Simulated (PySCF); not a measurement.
# C2H10S2Si2W: NMR shieldings

Aim: compute the NMR shieldings of C2H10S2Si2W (`[SiH3][CH2][W](=[S])(=[S])[CH2][SiH3]`).

Computed with PySCF 2.14.0 and routines of our own; the level stands in each step. Atoms count from 0.

## Step 1: The starting structure

17 atoms, charge 0, multiplicity 1; geometry from: GFN2-xTB.

## Step 2: Relaxing the molecule at PBE0-D3(BJ)/def2-SVP

The job: settings as JSON, then the geometry in Å.

```
{"job": {"xc": "PBE0", "basis": "def2-SVP", "d3": "d3bj", "grid": 1, "maxiter": 30, "shake": 0.03, "kind": "geom"}, "charge": 0, "multiplicity": 1}
W      0.206440    -0.089180     0.137340
S     -0.016510    -0.086720     2.308370
S      2.060120     0.043430    -0.860090
C     -0.803980     1.725180    -0.488470
Si     0.538160     2.864570     0.006610
H     -1.125290     1.894080    -1.552290
H     -1.773900     1.979440     0.098150
H      1.414990     2.516560     1.206010
H      1.407430     3.139500    -1.065640
H     -0.071550     4.168140     0.425150
C     -0.878380    -1.714790    -0.623930
Si     0.248650    -2.882360     0.454310
H     -1.994780    -1.846630    -0.434760
H     -0.745320    -1.935870    -1.691960
H      1.579860    -2.482940     0.873590
H     -0.546450    -3.230430     1.642440
H      0.471960    -4.062590    -0.374580
```

Command:

```
$ OMP_NUM_THREADS=1 python heavy_run.py task.json out
```

One launch serves the whole session: the jobs run in the order shown.

The log of the run:

```text
step   0  E = -1523.63834951  max force = 0.063551
step   1  E = -1523.66722261  max force = 0.020612
step   2  E = -1523.67616391  max force = 0.011996
step   3  E = -1523.68042175  max force = 0.006414
step   4  E = -1523.68190690  max force = 0.006245
step   5  E = -1523.68295060  max force = 0.002477
step   6  E = -1523.68342871  max force = 0.002861
step   7  E = -1523.68375008  max force = 0.002271
step   8  E = -1523.68390755  max force = 0.001714
step   9  E = -1523.68400788  max force = 0.001109
step  10  E = -1523.68409011  max force = 0.001353
step  11  E = -1523.68422255  max force = 0.002272
step  12  E = -1523.68442818  max force = 0.003410
step  13  E = -1523.68468521  max force = 0.004286
step  14  E = -1523.68490461  max force = 0.003538
step  15  E = -1523.68504809  max force = 0.001517
step  16  E = -1523.68510441  max force = 0.001121
step  17  E = -1523.68514045  max force = 0.001164
step  18  E = -1523.68515981  max force = 0.000944
step  19  E = -1523.68518845  max force = 0.000926
step  20  E = -1523.68524101  max force = 0.001342
step  21  E = -1523.68532155  max force = 0.001181
step  22  E = -1523.68539692  max force = 0.001022
step  23  E = -1523.68543895  max force = 0.000571
step  24  E = -1523.68546090  max force = 0.000358
step  25  E = -1523.68547350  max force = 0.000558
step  26  E = -1523.68548574  max force = 0.000923
step  27  E = -1523.68549919  max force = 0.001092
step  28  E = -1523.68551843  max force = 0.001043
step  29  E = -1523.68553776  max force = 0.000771
step  30  E = -1523.68555235  max force = 0.000664
optimisation not converged
```

Run time: 14 min. Hardware: 1 thread of AMD EPYC 7R43, shared host; peak memory 0.81 GiB.

Along the way:

| step | energy from step 0 (eV) | largest force component (eV/Å) |
| --- | --- | --- |
| 0 | 0.0000 | 3.2679 |
| 1 | -0.7857 | 1.0599 |
| 2 | -1.0290 | 0.6169 |
| 3 | -1.1448 | 0.3298 |
| 4 | -1.1853 | 0.3211 |
| 5 | -1.2137 | 0.1274 |
| 6 | -1.2267 | 0.1471 |
| 7 | -1.2354 | 0.1168 |
| 8 | -1.2397 | 0.0881 |
| 9 | -1.2424 | 0.0570 |
| 10 | -1.2447 | 0.0696 |
| 11 | -1.2483 | 0.1168 |
| 12 | -1.2539 | 0.1753 |
| 13 | -1.2609 | 0.2204 |
| 14 | -1.2668 | 0.1819 |
| 15 | -1.2707 | 0.0780 |
| 16 | -1.2723 | 0.0576 |
| 17 | -1.2732 | 0.0599 |
| 18 | -1.2738 | 0.0485 |
| 19 | -1.2746 | 0.0476 |
| 20 | -1.2760 | 0.0690 |
| 21 | -1.2782 | 0.0607 |
| 22 | -1.2802 | 0.0526 |
| 23 | -1.2814 | 0.0294 |
| 24 | -1.2820 | 0.0184 |
| 25 | -1.2823 | 0.0287 |
| 26 | -1.2826 | 0.0475 |
| 27 | -1.2830 | 0.0562 |
| 28 | -1.2835 | 0.0536 |
| 29 | -1.2841 | 0.0396 |
| 30 | -1.2845 | 0.0341 |

Close pairs (by a distance rule), those that changed most:

| bond | before (Å) | after (Å) | change (Å) |
| --- | --- | --- | --- |
| W0–Si11 | 2.811 | 3.389 | +0.578 |
| W0–Si4 | 2.975 | 3.380 | +0.405 |
| W0–C3 | 2.169 | 2.078 | -0.091 |
| Si4–H8 | 1.407 | 1.491 | +0.084 |
| C3–Si4 | 1.829 | 1.895 | +0.066 |
| C3–H6 | 1.162 | 1.106 | -0.055 |
| W0–S1 | 2.182 | 2.128 | -0.055 |
| C10–Si11 | 1.948 | 1.895 | -0.054 |

The end geometry stands in the next job.

The optimisation stopped before it met its thresholds, so this geometry is not quite a stationary point, and what follows inherits that.

| at the end point | value |
| --- | --- |
| point group (found at 0.08 Å tolerance) | C2 |
| rotational constants (GHz, main isotopes) | 1.456, 0.530, 0.496 |
| dipole moment (D) | 3.49 |

## Step 3: NMR shieldings: PBE0/pcSseg-1 W:us-x2c-TZVPall-2c S:us-pcSseg-1, spin–orbit

The job: settings as JSON, then the geometry in Å.

```
{"job": {"kind": "hnmr", "xc": "PBE0", "basis": {"default": "pcSseg-1", "W": "us-x2c-TZVPall-2c", "S": "us-pcSseg-1", "Si": "us-pcSseg-1"}, "rel": "so"}, "charge": 0, "multiplicity": 1}
W      0.352199    -0.044945     0.275029
S      0.204650    -0.232301     2.389269
S      2.368913    -0.102296    -0.396622
C     -0.434068     1.794778    -0.286477
Si     0.594717     3.324129     0.152664
H     -0.535457     1.761842    -1.390032
H     -1.437362     1.887963     0.170278
H      0.990861     3.298152     1.589898
H      1.813319     3.357181    -0.705798
H     -0.218214     4.556023    -0.097562
C     -0.670401    -1.645629    -0.567441
Si    -0.275504    -3.371328     0.107422
H     -1.742623    -1.448143    -0.362273
H     -0.499576    -1.629556    -1.660073
H      1.193618    -3.625464     0.081839
H     -0.785286    -3.478539     1.504527
H     -0.948336    -4.402477    -0.744398
```

Method: PBE0/pcSseg-1 W:us-x2c-TZVPall-2c S:us-pcSseg-1 Si:us-pcSseg-1 GIAO NMR shielding, X2C with spin-orbit coupling, screened-nuclear two-electron part, Gaussian nuclei, gas phase.

The log of the run:

```text
spin-free SCF
coarse grid: 69472 points
cycle   1  E = -17602.4866585561  dE =  3.659e-01  |g| = 2.583e+00  |ddm| = 4.364e+00
cycle   2  E = -17589.1051869729  dE =  1.338e+01  |g| = 8.539e+00  |ddm| = 1.042e+01
cycle   3  E = -17603.2688635410  dE = -1.416e+01  |g| = 1.810e+00  |ddm| = 7.830e+00
cycle   4  E = -17603.7771412177  dE = -5.083e-01  |g| = 7.057e-01  |ddm| = 1.543e+00
cycle   5  E = -17603.8852379724  dE = -1.081e-01  |g| = 2.233e-01  |ddm| = 7.314e-01
cycle   6  E = -17603.8911477873  dE = -5.910e-03  |g| = 1.388e-01  |ddm| = 2.390e-01
cycle   7  E = -17603.8958287061  dE = -4.681e-03  |g| = 1.982e-02  |ddm| = 1.416e-01
cycle   8  E = -17603.8959011290  dE = -7.242e-05  |g| = 7.203e-03  |ddm| = 1.813e-02
cycle   9  E = -17603.8959108941  dE = -9.765e-06  |g| = 2.391e-03  |ddm| = 5.852e-03
final grid: 139072 points
cycle  10  E = -17603.8828028261  dE =  1.151e-06  |g| = 8.465e-03  |ddm| = 1.000e-02
cycle  11  E = -17603.8826119470  dE =  1.909e-04  |g| = 3.085e-02  |ddm| = 3.191e-02
cycle  12  E = -17603.8828177021  dE = -2.058e-04  |g| = 1.836e-03  |ddm| = 2.485e-02
cycle  13  E = -17603.8828187206  dE = -1.019e-06  |g| = 2.425e-04  |ddm| = 2.103e-03
cycle  14  E = -17603.8828187341  dE = -1.350e-08  |g| = 1.354e-04  |ddm| = 4.082e-04
cycle  15  E = -17603.8828187383  dE = -4.162e-09  |g| = 2.621e-05  |ddm| = 1.556e-04
converged SCF energy = -17603.8828187383
two-component SCF
cycle   1  E = -17596.5771237629  dE = -1.760e+04  |FDS-SDF| = 3.175e+02
cycle   2  E = -17615.7624483487  dE = -1.919e+01  |FDS-SDF| = 1.358e+00
cycle   3  E = -17615.7663188839  dE = -3.871e-03  |FDS-SDF| = 6.652e-02
cycle   4  E = -17615.7662386754  dE =  8.021e-05  |FDS-SDF| = 5.627e-02
cycle   5  E = -17615.7663166661  dE = -7.799e-05  |FDS-SDF| = 3.938e-02
cycle   6  E = -17615.7666402267  dE = -3.236e-04  |FDS-SDF| = 6.491e-03
cycle   7  E = -17615.7666608077  dE = -2.058e-05  |FDS-SDF| = 2.318e-03
cycle   8  E = -17615.7666654063  dE = -4.599e-06  |FDS-SDF| = 1.321e-03
cycle   9  E = -17615.7666661506  dE = -7.443e-07  |FDS-SDF| = 2.053e-04
cycle  10  E = -17615.7666661806  dE = -3.004e-08  |FDS-SDF| = 5.786e-05
cycle  11  E = -17615.7666661846  dE = -3.958e-09  |FDS-SDF| = 3.124e-05
converged, E = -17615.7666661846

Field gradients (au) and densities at the nuclei (bohr^-3)
atom        Vxx        Vyy        Vzz        centre      nuclear mean
  0 W     -0.1422    -2.1129     2.2551    1389584.802    1313576.752
  1 S      0.1788     0.5747    -0.7535       2691.076       2691.007
  2 S      0.1726     0.5863    -0.7589       2691.078       2691.008
  3 C      0.0178     0.0697    -0.0876        114.530        114.530
  4 Si    -0.0834    -0.1473     0.2307       1756.864       1756.832
  5 H     -0.1422    -0.1460     0.2882          0.361          0.361
  6 H     -0.1422    -0.1492     0.2914          0.362          0.362
  7 H     -0.0683    -0.0717     0.1400          0.355          0.355
  8 H     -0.0685    -0.0722     0.1407          0.355          0.355
  9 H     -0.0670    -0.0699     0.1369          0.357          0.357
 10 C      0.0166     0.0715    -0.0881        114.531        114.531
 11 Si    -0.0818    -0.1486     0.2304       1756.863       1756.832
 12 H     -0.1418    -0.1451     0.2869          0.361          0.361
 13 H     -0.1424    -0.1495     0.2920          0.362          0.362
 14 H     -0.0683    -0.0717     0.1400          0.355          0.355
 15 H     -0.0684    -0.0721     0.1405          0.355          0.355
 16 H     -0.0669    -0.0698     0.1368          0.357          0.357
without picture change
  0 W                            2.4526                   3599877.054

Core orbital energies (eV)
atom   shell        mean    spread
  0 W  1s       -69403.109   0.000
  0 W  2s       -12013.341   0.000
  0 W  3s        -2783.333   0.000
  0 W  4s         -582.875   0.000
  0 W  5s          -83.956   0.000
  0 W  2p1/2    -11482.154   0.000
  0 W  2p3/2    -10133.178   0.006
  0 W  3p1/2     -2547.223   0.000
  0 W  3p3/2     -2253.781   0.012
  0 W  4p1/2      -484.601   0.000
  0 W  4p3/2      -416.374   0.031
  0 W  5p1/2       -54.192   0.000
  0 W  5p3/2       -44.319   0.124
  0 W  3d3/2     -1857.814   0.010
  0 W  3d5/2     -1794.324   0.014
  0 W  4d3/2      -254.971   0.031
  0 W  4d5/2      -242.253   0.044
  0 W  4f5/2       -38.910   0.053
  0 W  4f7/2       -36.708   0.058
  1 S  1s        -2429.884   0.000
  1 S  2s         -219.076   0.000
  1 S  3s          -20.082   0.000
  1 S  2p1/2      -162.406   0.000
  1 S  2p3/2      -161.156   0.033
  2 S  1s        -2429.892   0.000
  2 S  2s         -219.084   0.000
  2 S  3s          -20.094   0.000
  2 S  2p1/2      -162.414   0.000
  2 S  2p3/2      -161.163   0.034
  4 Si 1s        -1807.015   0.000
  4 Si 2s         -145.937   0.000
  4 Si 3s          -16.481   0.000
  4 Si 2p1/2      -100.344   0.000
  4 Si 2p3/2       -99.704   0.015
 11 Si 1s        -1807.018   0.000
 11 Si 2s         -145.939   0.000
 11 Si 3s          -16.479   0.000
 11 Si 2p1/2      -100.346   0.000
 11 Si 2p3/2       -99.706   0.015

vertical triplet (scalar unrestricted SCF): 2.501 eV

Shielding tensors (ppm)
atom      isotropic    diamagn.    paramagn.     s11        s22        s33       span
  0 W      -178.69     7788.02    -7966.71   -1034.50    -101.21     599.64    1634.14
  1 S      -616.21     1048.47    -1664.68   -1384.29    -617.50     153.17    1537.46
  2 S      -613.22     1048.48    -1661.69   -1386.19    -613.89     160.43    1546.62
  3 C       113.49      260.16     -146.66      17.99     142.23     180.26     162.27
  4 Si      424.31      867.43     -443.12     380.55     416.55     475.82      95.27
  5 H        29.96       32.97       -3.01      26.10      29.23      34.56       8.46
  6 H        28.81       32.59       -3.78      26.34      27.68      32.41       6.06
  7 H        27.01       27.56       -0.55      23.72      26.48      30.83       7.11
  8 H        27.02       27.67       -0.66      24.26      26.10      30.70       6.44
  9 H        25.81       25.98       -0.17      21.73      23.79      31.91      10.18
 10 C       112.98      260.26     -147.28      17.00     141.81     180.12     163.12
 11 Si      423.33      867.42     -444.09     379.09     415.00     475.92      96.83
 12 H        30.00       33.06       -3.06      26.04      29.34      34.62       8.58
 13 H        28.81       32.59       -3.78      26.35      27.71      32.37       6.01
 14 H        27.02       27.54       -0.52      23.76      26.43      30.87       7.11
 15 H        26.99       27.67       -0.68      24.20      26.12      30.65       6.45
 16 H        25.77       25.97       -0.20      21.66      23.72      31.92      10.26
```

Wall time 18 min (1 thread of AMD EPYC 7R43, shared host); peak memory 2.6 GiB.

From this job:

| quantity | value |
| --- | --- |
| energy from spin-orbit coupling | -11.8838 Eh |

## Step 4: NMR shieldings: PBE0/pcSseg-1 W:us-x2c-TZVPall-2c S:us-pcSseg-1, spin-free

The job, as its differences from that of step 3:

```diff
@@ -1,2 +1,2 @@
-{"job": {"kind": "hnmr", "xc": "PBE0", "basis": {"default": "pcSseg-1", "W": "us-x2c-TZVPall-2c", "S": "us-pcSseg-1", "Si": "us-pcSseg-1"}, "rel": "so"}, "charge": 0, "multiplicity": 1}
+{"job": {"kind": "hnmr", "xc": "PBE0", "basis": {"default": "pcSseg-1", "W": "us-x2c-TZVPall-2c", "S": "us-pcSseg-1", "Si": "us-pcSseg-1"}, "rel": "sf"}, "charge": 0, "multiplicity": 1}
 W      0.352199    -0.044945     0.275029
```

Method: PBE0/pcSseg-1 W:us-x2c-TZVPall-2c S:us-pcSseg-1 Si:us-pcSseg-1 GIAO NMR shielding, spin-free X2C, Gaussian nuclei, gas phase.

The log of the run:

```text
spin-free SCF
coarse grid: 69472 points
cycle   1  E = -17602.4866585561  dE =  3.659e-01  |g| = 2.583e+00  |ddm| = 4.364e+00
cycle   2  E = -17589.1051869729  dE =  1.338e+01  |g| = 8.539e+00  |ddm| = 1.042e+01
cycle   3  E = -17603.2688635410  dE = -1.416e+01  |g| = 1.810e+00  |ddm| = 7.830e+00
cycle   4  E = -17603.7771412177  dE = -5.083e-01  |g| = 7.057e-01  |ddm| = 1.543e+00
cycle   5  E = -17603.8852379724  dE = -1.081e-01  |g| = 2.233e-01  |ddm| = 7.314e-01
cycle   6  E = -17603.8911477873  dE = -5.910e-03  |g| = 1.388e-01  |ddm| = 2.390e-01
cycle   7  E = -17603.8958287061  dE = -4.681e-03  |g| = 1.982e-02  |ddm| = 1.416e-01
cycle   8  E = -17603.8959011290  dE = -7.242e-05  |g| = 7.203e-03  |ddm| = 1.813e-02
cycle   9  E = -17603.8959108941  dE = -9.765e-06  |g| = 2.391e-03  |ddm| = 5.852e-03
final grid: 139072 points
cycle  10  E = -17603.8828028261  dE =  1.151e-06  |g| = 8.465e-03  |ddm| = 1.000e-02
cycle  11  E = -17603.8826119470  dE =  1.909e-04  |g| = 3.085e-02  |ddm| = 3.191e-02
cycle  12  E = -17603.8828177021  dE = -2.058e-04  |g| = 1.836e-03  |ddm| = 2.485e-02
cycle  13  E = -17603.8828187206  dE = -1.019e-06  |g| = 2.425e-04  |ddm| = 2.103e-03
cycle  14  E = -17603.8828187341  dE = -1.350e-08  |g| = 1.354e-04  |ddm| = 4.082e-04
cycle  15  E = -17603.8828187383  dE = -4.162e-09  |g| = 2.621e-05  |ddm| = 1.556e-04
converged SCF energy = -17603.8828187383
check of the scalar solution
cycle   1  E = -17603.8828187382  dE = -1.760e+04  |FDS-SDF| = 2.621e-05
cycle   2  E = -17603.8828187378  dE =  4.220e-10  |FDS-SDF| = 4.350e-05
converged, E = -17603.8828187378

Field gradients (au) and densities at the nuclei (bohr^-3)
atom        Vxx        Vyy        Vzz        centre      nuclear mean
  0 W     -0.1585    -2.0352     2.1937    1382928.258    1307019.780
  1 S      0.1790     0.5858    -0.7649       2691.085       2691.015
  2 S      0.1729     0.5975    -0.7703       2691.086       2691.017
  3 C      0.0201     0.0718    -0.0919        114.531        114.531
  4 Si    -0.0837    -0.1472     0.2310       1756.867       1756.835
  5 H     -0.1422    -0.1461     0.2883          0.361          0.361
  6 H     -0.1421    -0.1494     0.2915          0.362          0.362
  7 H     -0.0683    -0.0717     0.1400          0.355          0.355
  8 H     -0.0685    -0.0722     0.1407          0.355          0.355
  9 H     -0.0670    -0.0699     0.1369          0.357          0.357
 10 C      0.0189     0.0735    -0.0924        114.531        114.531
 11 Si    -0.0821    -0.1486     0.2307       1756.867       1756.835
 12 H     -0.1417    -0.1452     0.2870          0.361          0.361
 13 H     -0.1424    -0.1497     0.2920          0.362          0.362
 14 H     -0.0683    -0.0717     0.1400          0.355          0.355
 15 H     -0.0684    -0.0721     0.1405          0.355          0.355
 16 H     -0.0669    -0.0698     0.1368          0.357          0.357
without picture change
  0 W                            2.4966                   3600374.454

Core orbital energies (eV)
atom   shell        mean    spread
  0 W  1s       -69416.400   0.000
  0 W  2s       -12016.506   0.000
  0 W  3s        -2784.351   0.000
  0 W  4s         -583.188   0.000
  0 W  5s          -84.032   0.000
  0 W  2p       -10543.936   0.011
  0 W  3p        -2343.957   0.021
  0 W  4p         -437.308   0.052
  0 W  5p          -47.333   0.165
  0 W  3d        -1820.106   0.016
  0 W  4d         -247.445   0.061
  0 W  4f          -37.775   0.068
  1 S  1s        -2429.883   0.000
  1 S  2s         -219.076   0.000
  1 S  3s          -20.084   0.000
  1 S  2p         -161.572   0.051
  2 S  1s        -2429.891   0.000
  2 S  2s         -219.084   0.000
  2 S  3s          -20.095   0.000
  2 S  2p         -161.580   0.052
  4 Si 1s        -1807.015   0.000
  4 Si 2s         -145.937   0.000
  4 Si 3s          -16.480   0.000
  4 Si 2p          -99.917   0.024
 11 Si 1s        -1807.017   0.000
 11 Si 2s         -145.939   0.000
 11 Si 3s          -16.478   0.000
 11 Si 2p          -99.919   0.024

Shielding tensors (ppm)
atom      isotropic    diamagn.    paramagn.     s11        s22        s33       span
  0 W     -3439.66     8910.52   -12350.18   -4302.50   -3294.86   -2721.61    1580.90
  1 S      -647.81     1064.31    -1712.12   -1404.40    -605.14      66.10    1470.49
  2 S      -644.31     1064.32    -1708.62   -1406.34    -601.21      74.63    1480.97
  3 C       135.62      259.65     -124.03      63.36     159.77     183.73     120.38
  4 Si      412.74      878.12     -465.38     368.51     403.44     466.26      97.75
  5 H        29.33       32.94       -3.61      26.36      28.06      33.58       7.21
  6 H        28.39       32.53       -4.14      26.51      27.37      31.29       4.77
  7 H        27.02       27.57       -0.55      23.94      26.31      30.82       6.88
  8 H        27.08       27.69       -0.61      24.43      26.02      30.79       6.36
  9 H        26.90       26.02        0.88      23.64      24.77      32.28       8.65
 10 C       135.16      259.76     -124.60      62.47     159.22     183.78     121.31
 11 Si      411.85      878.12     -466.27     367.42     401.65     466.48      99.06
 12 H        29.35       33.03       -3.68      26.33      28.13      33.58       7.25
 13 H        28.40       32.53       -4.13      26.52      27.39      31.29       4.77
 14 H        27.03       27.55       -0.52      23.98      26.26      30.85       6.87
 15 H        27.06       27.68       -0.62      24.39      26.04      30.75       6.35
 16 H        26.89       26.01        0.88      23.65      24.76      32.26       8.61
```

Wall time 4.1 min (1 thread of AMD EPYC 7R43, shared host); peak memory 1.9 GiB.

## Step 5: Shieldings side by side

| run | W0 | S1 | S2 | C10 | C3 | Si4 | Si11 | time |
| --- | --- | --- | --- | --- | --- | --- | --- | --- |
| step 3, PBE0/pcSseg-1 W:us-x2c-TZVPall-2c S:us-pcSseg-1, spin–orbit | -178.7 | -616.2 | -613.2 | 113.0 | 113.5 | 424.3 | 423.3 | 18 min |
| step 4, PBE0/pcSseg-1 W:us-x2c-TZVPall-2c S:us-pcSseg-1, spin-free | -3439.7 | -647.8 | -644.3 | 135.2 | 135.6 | 412.7 | 411.8 | 4.1 min |

## Step 6: Results

| quantity | value |
| --- | --- |
| point group | C2 |
| rotational constants (main isotopes) | 1.46, 0.53, 0.50 GHz |
| energy from spin-orbit coupling (step 3, PBE0/pcSseg-1 W:us-x2c-TZVPall-2c S:us-pcSseg-1, spin–orbit) | -11.8838 Eh |
| shieldings (step 3, PBE0/pcSseg-1 W:us-x2c-TZVPall-2c S:us-pcSseg-1, spin–orbit) | W0 -178.7, S1 -616.2, S2 -613.2, C3 113.5, Si4 424.3, C10 113.0, Si11 423.3 ppm |
| shieldings (step 4, PBE0/pcSseg-1 W:us-x2c-TZVPall-2c S:us-pcSseg-1, spin-free) | W0 -3439.7, S1 -647.8, S2 -644.3, C3 135.6, Si4 412.7, C10 135.2, Si11 411.8 ppm |

**Reading.** The start was shaken at random, so part of the energy gained undoes that. Relaxing lowered the energy by 1.284 eV in 30 steps; the close pair that moved most is W0–Si11, from 2.811 to 3.389 Å. A contracted two-component basis is stiff near heavy nuclei, so the absolute shieldings of the heavy atoms from it are rough. In step 3, W0 has the widest tensor, 1634 ppm. W0 moves most between the runs, by 3261 ppm; the labels say what changes from run to run.
